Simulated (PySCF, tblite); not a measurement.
# C₅H₉BrOSi: geometry, infrared bands and NMR shifts

Wanted: the infrared bands and NMR shifts of C₅H₉BrOSi (`O=C(Br)[C@H]1C[C@@H]([SiH3])C1`), by calculation.

Computed with tblite 0.8.0 and PySCF 2.14.0, with density-fitted response routines of our own, on a single molecule in the gas phase. Atoms count from 0, in the outputs and in this text.

## 1. The starting structure

17 atoms, charge 0, multiplicity 1; geometry from: force field or distance geometry start.

Bonds of the start (Å): O0–C1 1.23, C1–Br2 1.92, C1–C3 1.47, C3–C4 1.53, C4–C5 1.50, C5–Si6 1.84, C5–C7 1.52, C7–C3 1.50, C3–H8 1.12, C4–H9 1.09, C4–H10 1.12, C5–H11 1.12, Si6–H12 1.49, Si6–H13 1.46, Si6–H14 1.49, C7–H15 1.09, C7–H16 1.11.

## 2. Relaxing the molecule with GFN2-xTB

The job: settings as JSON, then the geometry in Å.

```
{"job": {"kind": "relax", "xc": "GFN2-xTB", "basis": "xTB"}, "charge": 0, "multiplicity": 1}
O      1.349300     1.314600     1.398900
C      1.745400     0.921400     0.303900
Br     3.007600     1.931900    -0.730300
C      1.265400    -0.372700    -0.199400
C      0.287100    -1.098800     0.719600
C     -0.851500    -0.642200    -0.137800
Si    -1.886900     0.767400     0.440500
C      0.161500    -0.292200    -1.212200
H      2.053100    -1.066600    -0.586200
H      0.317700    -0.827200     1.772800
H      0.461200    -2.194500     0.594300
H     -1.509300    -1.494100    -0.435100
H     -1.153200     2.058000     0.502700
H     -2.506000     0.511400     1.737600
H     -2.995500     0.879400    -0.550100
H      0.056800     0.699700    -1.639600
H      0.190400    -1.083600    -1.989700
```

Run with:

```bash
> OMP_NUM_THREADS=1 python probes_run.py task.json out
```

The driver reads the jobs from task.json and runs them one after another.

**Question.** This job is followed by: GFN2-xTB harmonic vibrations, gas phase; GIAO PBE0/pcSseg-1 NMR shielding, non-relativistic, gas phase. Predict these results of the whole session: strongest single infrared mode (GFN2-xTB); zero-point energy (GFN2-xTB); 13C shifts against TMS (PBE0/pcSseg-1, means over atoms taken as alike); 1H shifts against TMS (PBE0/pcSseg-1, means over atoms taken as alike); 17O shifts against H2O (PBE0/pcSseg-1); 79Br shifts against HBr (PBE0/pcSseg-1); 29Si shifts against TMS (PBE0/pcSseg-1).

The runs gave:

| quantity | value |
| --- | --- |
| strongest single infrared mode (GFN2-xTB) | 1860 cm⁻¹, 424 km/mol |
| zero-point energy (GFN2-xTB) | 77.1 kcal/mol |
| 13C shifts against TMS (PBE0/pcSseg-1, means over atoms taken as alike) | 195.0, 51.0, 28.7, 11.4 ppm |
| 1H shifts against TMS (PBE0/pcSseg-1, means over atoms taken as alike) | 3.84, 3.62, 2.72, 2.36, 1.88 ppm |
| 17O shifts against H2O (PBE0/pcSseg-1) | 609.4 ppm |
| 79Br shifts against HBr (PBE0/pcSseg-1) | 974 ppm |
| 29Si shifts against TMS (PBE0/pcSseg-1) | -63.6 ppm |

**Reading.** Relaxing lowered the energy by 0.544 eV in 101 steps; the close pair that moved most is C1–Br2, from 1.919 to 1.987 Å. All 45 modes are real, so the xTB geometry is a minimum. The strongest single mode, at 1860 cm⁻¹, moves mainly C1 and O0. GFN2-xTB is a fitted tight-binding method: band positions and strengths are rough. Its intensities can rank the bands wrongly. C1 stands next to heavy halogen, whose spin-orbit shielding this run leaves out, so the computed shift lies too far downfield, most of all for carbon beside Br or I. At PBE0/pcSseg-1: The widest tensor belongs to Br2: span 1963 ppm, with a paramagnetic part of -1475 ppm. Spin-orbit coupling is left out, which matters for shieldings and couplings at and beside the heavy atoms.

Time and hardware: one of the runs behind this, the PBE0/pcSseg-1 NMR shielding run (17 atoms in its input), took 1.9 min on one thread (processor not recorded).
